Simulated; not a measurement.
Run this with the program, Python API and show what comes out.

Script `sni3_prototypes.py`:
```python
"""Structural preference of SnI3 among simple prototypes."""

import logging
import sys
import warnings

import dft as az
import numpy as np
import pandas as pd
import spglib

logging.basicConfig(stream=sys.stdout, format="%(levelname)s %(message)s")
log = logging.getLogger("calc")
log.setLevel(logging.INFO)


def fe3al(a_site, b_site, a):
    return (
        az.Lattice.fcc(a)
        .space_group(225)
        .atom(a_site, (0, 0, 0))
        .atom(b_site, (0.5, 0.5, 0.5))
        .atom(b_site, (0.25, 0.25, 0.25))
        .primitive()
    )


def reo3(A, B, a):
    return (
        az.Lattice.cubic(a)
        .space_group(221)
        .atom(A, (0, 0, 0))
        .atom(B, (0.5, 0, 0))
    )


def cu3au(A, B, a):
    return (
        az.Lattice.cubic(a)
        .space_group(221)
        .atom(A, (0, 0, 0))
        .atom(B, (0, 0.5, 0.5))
    )


def run_phase(name, crystal):
    calc = crystal.calculation()
    calc = calc.functional("pbe")
    calc = calc.basis(470)
    calc = calc.scf(max_iterations=80)
    calc = calc.kpoints(spacing=0.27)
    calc = calc.occupations("cold", width=0.1)
    calc = calc.stress()
    calc = calc.band_table()
    calc = calc.relax(force_tolerance=0.01, max_steps=30, cell=True)
    return calc.run(threads=1)

def relaxed_twice(name, crystal):
    # the second pass draws mesh and plane waves anew for the relaxed cell
    first = run_phase(name, crystal)
    again = az.Crystal(lattice=az.Lattice.of(first.lattice.cell_ang))
    for site in first.report["lattice"]["sites"]:
        again = again.atom(site["symbol"], site["position_frac"])
    return run_phase(name, again)


def volume_per_atom(outcome):
    return abs(np.linalg.det(outcome.lattice.cell_ang)) / len(outcome.lattice.sites)


def space_group(outcome):
    sites = outcome.report["lattice"]["sites"]
    kinds = sorted({site["symbol"] for site in sites})
    cell = (outcome.lattice.cell_ang, [site["position_frac"] for site in sites], [kinds.index(site["symbol"]) for site in sites])
    return spglib.get_spacegroup(cell, symprec=0.01)


def main() -> None:
    # starting lattice constants are rough guesses; the relaxation finds the rest
    warnings.simplefilter("ignore", az.DeckWarning)

    phases = {}
    phases["Fe3Al"] = fe3al("Sn", "I", 9.55)
    phases["ReO3"] = reo3("Sn", "I", 6.56)
    phases["Cu3Au"] = cu3au("Sn", "I", 6.02)

    done = {}
    for name, crystal in phases.items():
        try:
            done[name] = relaxed_twice(name, crystal)
        except az.NonConvergedError as error:
            print(name, "did not converge:", str(error)[:120])

    energy = {name: o.report["energy_sigma0_ev"] / len(o.lattice.sites) for name, o in done.items()}
    lowest = min(energy.values())
    rows = [(name, len(o.lattice.sites), 1000 * (energy[name] - lowest), volume_per_atom(o), space_group(o)) for name, o in done.items()]
    rows.sort(key=lambda row: row[2])
    print(pd.DataFrame(rows, columns=["phase", "atoms", "dE (meV/atom)", "V (A^3/atom)", "space group"]).round(4).to_string(index=False))


if __name__ == "__main__":
    main()
```

```console
$ python sni3_prototypes.py
phase  atoms  dE (meV/atom)  V (A^3/atom) space group
 ReO3      4         0.0000       54.3766 Pm-3m (221)
Fe3Al      4       306.3686       34.8053 Fm-3m (225)
Cu3Au      4       377.3708       35.2480 Pm-3m (221)
```

A cell here holds an odd number of electrons and is run without spin, so a magnetic state may lie lower. For the metals among these phases the mesh is modest: differences between phases can be off by up to 40 meV an atom. The cells are built on prototypes, so most aren't the phase found in nature. Rows bear the name of their start, and a relaxation keeps or raises the symmetry. Differences under about 40 meV an atom lie within the error of mesh and functional. Hardware and time: 2.1 min on 1 thread of Arm Neoverse V2, with other jobs on the host, peak memory 0.67 GiB.

(Lines on the test bed's own set-up are left out of the output.)
